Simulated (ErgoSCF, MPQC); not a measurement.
# BF3 (boron trifluoride), step by step

Aim: a series of 11 runs (BHLYP/pcseg-1, HF/def2-SVP, UHF/def2-SVP) of BF3. 

Program for the calculation: ErgoSCF 3.8, MPQC 2.3.1.

### 1 Starting point

The species is BF3 (4 atoms), meant as a singlet with charge 0. SMILES: `FB(F)F`. Geometry: relaxed at GFN2-xTB.

Bond lengths: B1–F2 1.301 Å, B1–F3 1.301 Å, B1–F4 1.301 Å. Angles: F2–B1–F3 120.0°, F2–B1–F4 120.0°, F3–B1–F4 120.0°.

### 2 The excited states at BHLYP/pcseg-1 (run 1)

geom.xyz

```xyz
4
BF3
B      0.000110     0.000040    -0.000210
F      1.300290    -0.027650     0.013460
F     -0.626240     1.139760    -0.017260
F     -0.674160    -1.112140     0.004010
```

input.ego

```
# single point, BF3
set_nthreads(1)
molecule "geom.xyz"
scf.convergence_threshold = 1e-05
scf.output_mulliken_pop = 1
basis = "pcseg-1"
tmpdir = "."
scf.use_diagonalization = 1
lr.max_iterations = 40
scf.max_number_of_iterations = 70
get_excited_state "BHandHLYP" 4
```

The basis set pcseg-1 is read from a file made from the Basis Set Exchange's data (not shown).

Started as:

```
$ ergo input.ego
```

What it wrote:

```text
[...]
INDF Weighted mixed functional:
[...]
INSC Energy   1 =       -159.78092505064
[...]
INDE E_LUMO =          0.07037569496
[...]
INSC Energy  10 =       -324.37426779766  ( diff     -0.000000050852464 )
[...]
RESC CONVERGED after  10 iterations.
RESC FINAL ENERGY:       -324.37426779766
[...]
INSC SCF: dipole_moment_x [atomic units] =       0.00043538
INSC SCF: dipole_moment_y [atomic units] =       0.00014128
INSC SCF: dipole_moment_z [atomic units] =      -0.00058610
[...]
```

Standard output:

```text
Step  1: ssize:   8 |r|=    0.0993439 shift=  0.442709
Step  2: ssize:  16 |r|=    0.0313675 shift=  0.435518
Step  3: ssize:  24 |r|=    0.0119107 shift=  0.434801
Step  4: ssize:  32 |r|=   0.00188721 shift=  0.434729
Step  5: ssize:  40 |r|=   0.00143526 shift=  0.479824
Step  6: ssize:  46 |r|=    0.0230802 shift=  0.498172
Step  7: ssize:  50 |r|=   0.00470491 shift=  0.498031
Step  8: ssize:  54 |r|=   0.00199532 shift=  0.498021
Step  9: ssize:  58 |r|=   0.00140947 shift=  0.498019
STATE 1 TRANSITION MOMENT:         -2.61549e-07 ENERGY            11.829542 eV
STATE 2 TRANSITION MOMENT:          0.000115704 ENERGY            13.056659 eV
STATE 3 TRANSITION MOMENT:           -0.0508497 ENERGY            13.551762 eV
STATE 4 TRANSITION MOMENT:             0.261025 ENERGY            13.552785 eV
STATE 1 TRANSITION MOMENT:          2.57886e-06 ENERGY            11.829542 eV
STATE 2 TRANSITION MOMENT:         -0.000312762 ENERGY            13.056659 eV
STATE 3 TRANSITION MOMENT:            -0.261326 ENERGY            13.551762 eV
STATE 4 TRANSITION MOMENT:           -0.0508311 ENERGY            13.552785 eV
STATE 1 TRANSITION MOMENT:         -8.06963e-07 ENERGY            11.829542 eV
STATE 2 TRANSITION MOMENT:          4.39739e-06 ENERGY            13.056659 eV
STATE 3 TRANSITION MOMENT:           0.00201112 ENERGY            13.551762 eV
STATE 4 TRANSITION MOMENT:           0.00312444 ENERGY            13.552785 eV
Eigenvalue  1:     0.434727665 Tran.Mom.:  2.71479239e-06
Eigenvalue  2:     0.479823358 Tran.Mom.:  0.000333506437
Eigenvalue  3:     0.498018083 Tran.Mom.:     0.266234938
Eigenvalue  4:     0.498055666 Tran.Mom.:     0.265946799
```

Wall time 27 s (1 thread of Arm Neoverse V1, shared host); peak memory 0.26 GiB.

The roots found:

| excited state | energy (eV) | strength |
| --- | --- | --- |
| 1 | 11.830 | 0.0000 |
| 2 | 13.057 | 0.0000 |
| 3 | 13.552 | 0.0235 |
| 4 | 13.553 | 0.0235 |

### 3 The excited states at BHLYP/pcseg-1 (run 2)

geom.xyz is that of step 2.

Changes to input.ego since step 2:

```diff
@@ -3,3 +3,3 @@
 molecule "geom.xyz"
-scf.convergence_threshold = 1e-05
+scf.convergence_threshold = 1e-06
 scf.output_mulliken_pop = 1
```

The basis set pcseg-1 is read from a file made from the Basis Set Exchange's data (not shown).

Started as:

```
$ ergo input.ego
```

What it wrote:

```text
[...]
INDF Weighted mixed functional:
[...]
INSC Energy   1 =       -159.78092505064
[...]
INDE E_LUMO =          0.07037498334
[...]
INSC Energy  12 =       -324.37426779781  ( diff     -0.000000000003354 )
[...]
RESC CONVERGED after  12 iterations.
RESC FINAL ENERGY:       -324.37426779781
[...]
INSC SCF: dipole_moment_x [atomic units] =       0.00042906
INSC SCF: dipole_moment_y [atomic units] =       0.00013764
INSC SCF: dipole_moment_z [atomic units] =      -0.00058607
[...]
```

Standard output:

```text
Step  1: ssize:   8 |r|=    0.0993439 shift=  0.442708
Step  2: ssize:  16 |r|=    0.0313675 shift=  0.435518
Step  3: ssize:  24 |r|=    0.0119107 shift=  0.434801
Step  4: ssize:  32 |r|=   0.00188721 shift=  0.434728
Step  5: ssize:  40 |r|=   0.00143525 shift=  0.479824
Step  6: ssize:  46 |r|=    0.0230816 shift=  0.498173
Step  7: ssize:  50 |r|=   0.00470448 shift=  0.498032
Step  8: ssize:  54 |r|=   0.00199043 shift=  0.498022
Step  9: ssize:  58 |r|=   0.00140162 shift=  0.498020
STATE 1 TRANSITION MOMENT:          -2.4851e-07 ENERGY            11.829529 eV
STATE 2 TRANSITION MOMENT:          0.000106899 ENERGY            13.056647 eV
STATE 3 TRANSITION MOMENT:            0.0490181 ENERGY            13.551789 eV
STATE 4 TRANSITION MOMENT:             0.261392 ENERGY            13.552747 eV
STATE 1 TRANSITION MOMENT:           2.5597e-06 ENERGY            11.829529 eV
STATE 2 TRANSITION MOMENT:         -0.000297518 ENERGY            13.056647 eV
STATE 3 TRANSITION MOMENT:             0.261661 ENERGY            13.551789 eV
STATE 4 TRANSITION MOMENT:           -0.0490111 ENERGY            13.552747 eV
STATE 1 TRANSITION MOMENT:         -8.06113e-07 ENERGY            11.829529 eV
STATE 2 TRANSITION MOMENT:           4.1616e-06 ENERGY            13.056647 eV
STATE 3 TRANSITION MOMENT:          -0.00203276 ENERGY            13.551789 eV
STATE 4 TRANSITION MOMENT:           0.00311064 ENERGY            13.552747 eV
Eigenvalue  1:     0.434727170 Tran.Mom.:   2.6951111e-06
Eigenvalue  2:     0.479822918 Tran.Mom.:   0.00031616698
Eigenvalue  3:     0.498019071 Tran.Mom.:     0.266220106
Eigenvalue  4:     0.498054276 Tran.Mom.:     0.265964957
```

It took 28 s on 1 thread of Arm Neoverse V1, shared host; peak memory 0.26 GiB.

The roots found:

| excited state | energy (eV) | strength |
| --- | --- | --- |
| 1 | 11.830 | 0.0000 |
| 2 | 13.057 | 0.0000 |
| 3 | 13.552 | 0.0235 |
| 4 | 13.553 | 0.0235 |

Runs 3 to 6 aren't shown in full; the table further down has their settings and results.

### 4 The doublet cation: the energy at UHF/def2-SVP (run 7)

run.in

```
% BF3
molecule<Molecule>: (
   symmetry = c1
   unit = angstrom
   { atoms geometry } = {
      B  [ 0.000110 0.000040 -0.000210 ]
      F  [ 1.300290 -0.027650 0.013460 ]
      F  [ -0.626240 1.139760 -0.017260 ]
      F  [ -0.674160 -1.112140 0.004010 ]
   }
)
basis<GaussianBasisSet>: (
   name = "def2-SVP"
   molecule = $:molecule
   basisdir = "."
   puream = yes
)
mpqc: (
   checkpoint = no
   savestate = no
   restart = no
   do_energy = yes
   do_gradient = no
   optimize = no
   mole<UHF>: (
      molecule = $:molecule
      basis = $:basis
      total_charge = 1
      multiplicity = 2
      memory = 1000000000
      print_evals = yes
      print_npa = yes
      maxiter = 70
      value_accuracy = 1e-06
      guess_wavefunction<UHF>: (
         molecule = $:molecule
         total_charge = 1
         multiplicity = 2
         memory = 1000000000
         value_accuracy = 1e-3
         basis<GaussianBasisSet>: (
            name = "MINI (Huzinaga)"
            molecule = $:molecule
         )
      )
   )
)
```

The basis set def2-SVP is read from a file made from the Basis Set Exchange's data (not shown).

Started as:

```
$ mpqc run.in > run.out
```

What it wrote:

```text
MPQC: Massively Parallel Quantum Chemistry
                                   Version 2.3.1

  Using IntegralV3 by default for molecular integrals evaluation

      USCF::init: total charge = 1

      alpha = [ 16 ]
      beta  = [ 15 ]

  USCF::init: total charge = 1

  alpha = [ 16 ]
  beta  = [ 15 ]

  Molecular formula BF3

  MPQC options:
    matrixkit     = <ReplSCMatrixKit>
    restart       = no
    checkpoint    = no
    savestate     = no
    do_energy     = yes
    do_gradient   = no
    optimize      = no
    write_pdb     = no
    print_mole    = yes
    print_timings = yes

  SCF::compute: energy accuracy = 1.0000000e-06

  nuclear repulsion energy =  112.0111820748

  Projecting guess wavefunction into the present basis set

      SCF::compute: energy accuracy = 1.0000000e-03

      nuclear repulsion energy =  112.0111820748

      Starting from core Hamiltonian guess

      Using symmetric orthogonalization.
      n(basis):            20
      Maximum orthogonalization residual = 1.84606
      Minimum orthogonalization residual = 0.289067
      Beginning iterations.  Basis is MINI (Huzinaga).
      iter     1 energy = -319.0943729580 delta = 4.90751e-01
      iter     2 energy = -320.1493824681 delta = 1.04786e-01
      iter     3 energy = -320.2146196794 delta = 3.19816e-02
      iter     4 energy = -320.2254821704 delta = 1.40948e-02
      iter     5 energy = -320.2284034100 delta = 5.49422e-03
      iter     6 energy = -320.2289630168 delta = 1.55232e-03
      iter     7 energy = -320.2317737332 delta = 2.85185e-03
      iter     8 energy = -320.2288805500 delta = 3.19112e-03
      iter     9 energy = -320.2270506607 delta = 2.80734e-03
      iter    10 energy = -320.2262793763 delta = 2.77705e-03
      iter    11 energy = -320.2260360161 delta = 2.09090e-03
      iter    12 energy = -320.2257165378 delta = 2.47357e-03
      iter    13 energy = -320.2256866011 delta = 1.81453e-03
      iter    14 energy = -320.2258791653 delta = 1.43845e-03

      <S^2>exact = 0.750000
      <S^2>      = 0.751941

      total scf energy = -320.2258791653

      Projecting the guess density.

        The number of electrons in the guess density = 16
        Using symmetric orthogonalization.
        n(basis):            56
        Maximum orthogonalization residual = 3.5335
        Minimum orthogonalization residual = 0.0185258
        The number of electrons in the projected density = 15.9741

      Projecting the guess density.

        The number of electrons in the guess density = 15
        The number of electrons in the projected density = 14.9761

  Beginning iterations.  Basis is def2-SVP.
  iter     1 energy = -321.7327918243 delta = 1.45030e-01
  iter     2 energy = -322.0947759163 delta = 2.14131e-02
  iter     3 energy = -322.1150475671 delta = 3.94795e-03
  iter     4 energy = -322.1190241803 delta = 1.73762e-03
  iter     5 energy = -322.1231239259 delta = 1.33637e-03
  iter     6 energy = -322.1251339033 delta = 5.43092e-04
  iter     7 energy = -322.1291742885 delta = 8.88332e-04
  iter     8 energy = -322.1328839433 delta = 7.05346e-04
  iter     9 energy = -322.1280066601 delta = 8.89591e-04
  iter    10 energy = -322.1231926890 delta = 1.13053e-03
  [... 50 further iterations ...]
  iter    61 energy = -322.2660723907 delta = 8.05715e-03
  iter    62 energy = -322.3059657112 delta = 6.81720e-03
  iter    63 energy = -322.3075738120 delta = 2.77163e-03
  iter    64 energy = -322.3215258483 delta = 1.66465e-03
  iter    65 energy = -322.3341558521 delta = 2.00021e-03
  iter    66 energy = -322.3428900407 delta = 1.74612e-03
  iter    67 energy = -322.3494540240 delta = 1.58022e-03
  iter    68 energy = -322.3530497189 delta = 1.00618e-03
  iter    69 energy = -322.3462092492 delta = 1.84065e-03
  iter    70 energy = -322.3522375456 delta = 1.64954e-03

  <S^2>exact = 0.750000
  <S^2>      = 0.766745

  total scf energy = -322.3522375456
ERROR: SC EXCEPTION RAISED:
terminate called after throwing an instance of 'sc::ToleranceExceeded'
```

Wall time 9.3 s (1 thread of Arm Neoverse V1, shared host); peak memory 0.46 GiB.

The iterations ended before the threshold was met.

Runs 8 to 10 aren't shown in full; the table further down has their settings and results.

### 5 The doublet cation: the energy at UHF/def2-SVP (run 11)

Changes to run.in since step 4:

```diff
@@ -33,3 +33,3 @@
       maxiter = 70
-      value_accuracy = 1e-06
+      value_accuracy = 1e-10
       guess_wavefunction<UHF>: (
```

The basis set def2-SVP is read from a file made from the Basis Set Exchange's data (not shown).

Started as:

```
$ mpqc run.in > run.out
```

What it wrote:

```text
MPQC: Massively Parallel Quantum Chemistry
                                   Version 2.3.1

  Using IntegralV3 by default for molecular integrals evaluation

      USCF::init: total charge = 1

      alpha = [ 16 ]
      beta  = [ 15 ]

  USCF::init: total charge = 1

  alpha = [ 16 ]
  beta  = [ 15 ]

  Molecular formula BF3

  MPQC options:
    matrixkit     = <ReplSCMatrixKit>
    restart       = no
    checkpoint    = no
    savestate     = no
    do_energy     = yes
    do_gradient   = no
    optimize      = no
    write_pdb     = no
    print_mole    = yes
    print_timings = yes

  SCF::compute: energy accuracy = 1.0000000e-10

  nuclear repulsion energy =  112.0111820748

  Projecting guess wavefunction into the present basis set

      SCF::compute: energy accuracy = 1.0000000e-03

      nuclear repulsion energy =  112.0111820748

      Starting from core Hamiltonian guess

      Using symmetric orthogonalization.
      n(basis):            20
      Maximum orthogonalization residual = 1.84606
      Minimum orthogonalization residual = 0.289067
      Beginning iterations.  Basis is MINI (Huzinaga).
      iter     1 energy = -319.0943729580 delta = 4.90751e-01
      iter     2 energy = -320.1493824681 delta = 1.04786e-01
      iter     3 energy = -320.2146196794 delta = 3.19816e-02
      iter     4 energy = -320.2254821704 delta = 1.40948e-02
      iter     5 energy = -320.2284034100 delta = 5.49422e-03
      iter     6 energy = -320.2289630168 delta = 1.55232e-03
      iter     7 energy = -320.2317737332 delta = 2.85185e-03
      iter     8 energy = -320.2288805500 delta = 3.19112e-03
      iter     9 energy = -320.2270506607 delta = 2.80734e-03
      iter    10 energy = -320.2262793763 delta = 2.77705e-03
      iter    11 energy = -320.2260360161 delta = 2.09090e-03
      iter    12 energy = -320.2257165378 delta = 2.47357e-03
      iter    13 energy = -320.2256866011 delta = 1.81453e-03
      iter    14 energy = -320.2258791653 delta = 1.43845e-03

      <S^2>exact = 0.750000
      <S^2>      = 0.751941

      total scf energy = -320.2258791653

      Projecting the guess density.

        The number of electrons in the guess density = 16
        Using symmetric orthogonalization.
        n(basis):            56
        Maximum orthogonalization residual = 3.5335
        Minimum orthogonalization residual = 0.0185258
        The number of electrons in the projected density = 15.9741

      Projecting the guess density.

        The number of electrons in the guess density = 15
        The number of electrons in the projected density = 14.9761

  Beginning iterations.  Basis is def2-SVP.
  iter     1 energy = -321.7327918243 delta = 1.45030e-01
  iter     2 energy = -322.0947759163 delta = 2.14131e-02
  iter     3 energy = -322.1150475671 delta = 3.94795e-03
  iter     4 energy = -322.1190241803 delta = 1.73762e-03
  iter     5 energy = -322.1231239259 delta = 1.33637e-03
  iter     6 energy = -322.1251339033 delta = 5.43092e-04
  iter     7 energy = -322.1291742885 delta = 8.88332e-04
  iter     8 energy = -322.1328839433 delta = 7.05346e-04
  iter     9 energy = -322.1280066601 delta = 8.89591e-04
  iter    10 energy = -322.1231926890 delta = 1.13053e-03
  [... 50 further iterations ...]
  iter    61 energy = -322.2660723907 delta = 8.05715e-03
  iter    62 energy = -322.3059657112 delta = 6.81720e-03
  iter    63 energy = -322.3075738120 delta = 2.77163e-03
  iter    64 energy = -322.3215258483 delta = 1.66465e-03
  iter    65 energy = -322.3341558521 delta = 2.00021e-03
  iter    66 energy = -322.3428900407 delta = 1.74612e-03
  iter    67 energy = -322.3494540240 delta = 1.58022e-03
  iter    68 energy = -322.3530497189 delta = 1.00618e-03
  iter    69 energy = -322.3462092492 delta = 1.84065e-03
  iter    70 energy = -322.3522375456 delta = 1.64954e-03

  <S^2>exact = 0.750000
  <S^2>      = 0.766745

  total scf energy = -322.3522375456
ERROR: SC EXCEPTION RAISED:
terminate called after throwing an instance of 'sc::ToleranceExceeded'
```

Wall time 9.3 s (1 thread of Arm Neoverse V1, shared host); peak memory 0.46 GiB.

The run stopped without converging.

### 6 The series

| run | level | SCF convergence threshold | task | number of roots | partner | energy (Eh) | wall time |
| --- | --- | --- | --- | --- | --- | --- | --- |
| 1 | BHLYP/pcseg-1 | 1e-05 | excited | 4 | base | -324.374268 | 27 s |
| 2 | BHLYP/pcseg-1 | 1e-06 | excited | 4 | base | -324.374268 | 28 s |
| 3 | BHLYP/pcseg-1 | 2e-07 | excited | 4 | base | -324.374268 | 28 s |
| 4 | HF/def2-SVP | 1e-05 | energy | – | base | -322.936338 | 1 s |
| 5 | UHF/def2-SVP | 1e-05 | energy | – | cation | not converged | 9.3 s |
| 6 | HF/def2-SVP | 1e-06 | energy | – | base | -322.936338 | 1.4 s |
| 7 | UHF/def2-SVP | 1e-06 | energy | – | cation | not converged | 9.3 s |
| 8 | HF/def2-SVP | 1e-08 | energy | – | base | -322.936338 | 1.7 s |
| 9 | UHF/def2-SVP | 1e-08 | energy | – | cation | not converged | 9.3 s |
| 10 | HF/def2-SVP | 1e-10 | energy | – | base | -322.936338 | 2.2 s |
| 11 | UHF/def2-SVP | 1e-10 | energy | – | cation | not converged | 9.3 s |

Convergence of the total energy of singlet BF3 with the SCF convergence threshold, against the last point:

| SCF convergence threshold | from the last (mEh) | wall time |
| --- | --- | --- |
| 1e-05 Eh | +0.000 | 1 s |
| 1e-06 Eh | +0.000 | 1.4 s |
| 1e-08 Eh | +0.000 | 1.7 s |
| 1e-10 Eh | +0.000 | 2.2 s |

Convergence of the HOMO energy of singlet BF3 with the SCF convergence threshold, against the last point:

| SCF convergence threshold | from the last (eV) | wall time |
| --- | --- | --- |
| 1e-05 Eh | -0.0001 | 1 s |
| 1e-06 Eh | +0.0000 | 1.4 s |
| 1e-08 Eh | +0.0000 | 1.7 s |
| 1e-10 Eh | +0.0000 | 2.2 s |

### 7 Summary of results

| quantity | value |
| --- | --- |
| run 10, HF/def2-SVP: total energy | -322.93634 Eh |
| run 10, HF/def2-SVP: HOMO energy | -17.98 eV |
| run 10, HF/def2-SVP: LUMO energy | 4.78 eV |
| run 10, HF/def2-SVP: HOMO–LUMO gap | 22.76 eV |

All runs together took 2.1 min, the longest 28 s. 4 of the 11 runs gave no usable result.
